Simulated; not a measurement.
# C3H7BOS: the cost of one run

Method: RKS B3LYP/def2-SVP.

**1. The system as given**

Bond lengths: C1–C2 1.345 Å, C2–O3 1.417 Å, O3–B4 1.539 Å, B4–C5 1.518 Å, B4–S6 1.935 Å, C1–H7 1.101 Å, C1–H8 1.025 Å, C2–H9 1.103 Å, C5–H10 1.077 Å, C5–H11 1.120 Å, C5–H12 1.137 Å, S6–H13 1.414 Å. Angles (14 of 17 angles, heavy atoms first): C1–C2–O3 121.7°, C2–O3–B4 119.0°, O3–B4–C5 125.4°, O3–B4–S6 113.8°, C5–B4–S6 120.8°, C1–C2–H9 117.3°, O3–C2–H9 121.0°, C2–C1–H7 115.1°, C2–C1–H8 121.6°, B4–C5–H10 110.8°, B4–C5–H11 109.7°, B4–C5–H12 110.7°, B4–S6–H13 93.2°, H7–C1–H8 123.2°.

Structure file:

```xyz
13

C    -0.5316   -2.7008   -0.1907
C    -0.0775   -1.4486   -0.0067
O    -0.9302   -0.3226   -0.1236
B    -0.3427    1.0841    0.0903
C     1.1041    1.3897    0.4320
S    -1.6433    2.5067   -0.0827
H    -1.6013   -2.7784   -0.4393
H     0.0913   -3.5132   -0.1303
H     0.9822   -1.3308    0.2760
H     1.7635    1.0256   -0.3377
H     1.2323    2.4929    0.5761
H     1.3925    0.9118    1.4227
H    -1.4188    2.6489   -1.4713
```

**2. Preparing the start**

The input, input.yaml:

```yaml
crystal:
  periodic: [false, false, false]
  atoms:
    - { symbol: C, position_ang: [-0.5316, -2.7008, -0.1907] }
    - { symbol: C, position_ang: [-0.0775, -1.4486, -0.0067] }
    - { symbol: O, position_ang: [-0.9302, -0.3226, -0.1236] }
    - { symbol: B, position_ang: [-0.3427, 1.0841, 0.0903] }
    - { symbol: C, position_ang: [1.1041, 1.3897, 0.432] }
    - { symbol: S, position_ang: [-1.6433, 2.5067, -0.0827] }
    - { symbol: H, position_ang: [-1.6013, -2.7784, -0.4393] }
    - { symbol: H, position_ang: [0.0913, -3.5132, -0.1303] }
    - { symbol: H, position_ang: [0.9822, -1.3308, 0.276] }
    - { symbol: H, position_ang: [1.7635, 1.0256, -0.3377] }
    - { symbol: H, position_ang: [1.2323, 2.4929, 0.5761] }
    - { symbol: H, position_ang: [1.3925, 0.9118, 1.4227] }
    - { symbol: H, position_ang: [-1.4188, 2.6489, -1.4713] }
basis:
  gaussian: { orbitals: def2-SVP }
hamiltonian:
  xc: b3lyp
relax:
  f_tol: 0.02
  max_steps: 40
scf:
  lower_state_search: "off"
output:
  orbitals: {}
```

On the command line:

```sh
$ dft run input.yaml --threads 2 --pin off --max-ram 3072MiB --backend cpu --events-out ev --progress --plain --runs-dir out
```

Q: Estimate wall time and peak memory on 2 threads of Arm Neoverse N1, shared host.

About 96 s, with a peak of 0.26 GiB.
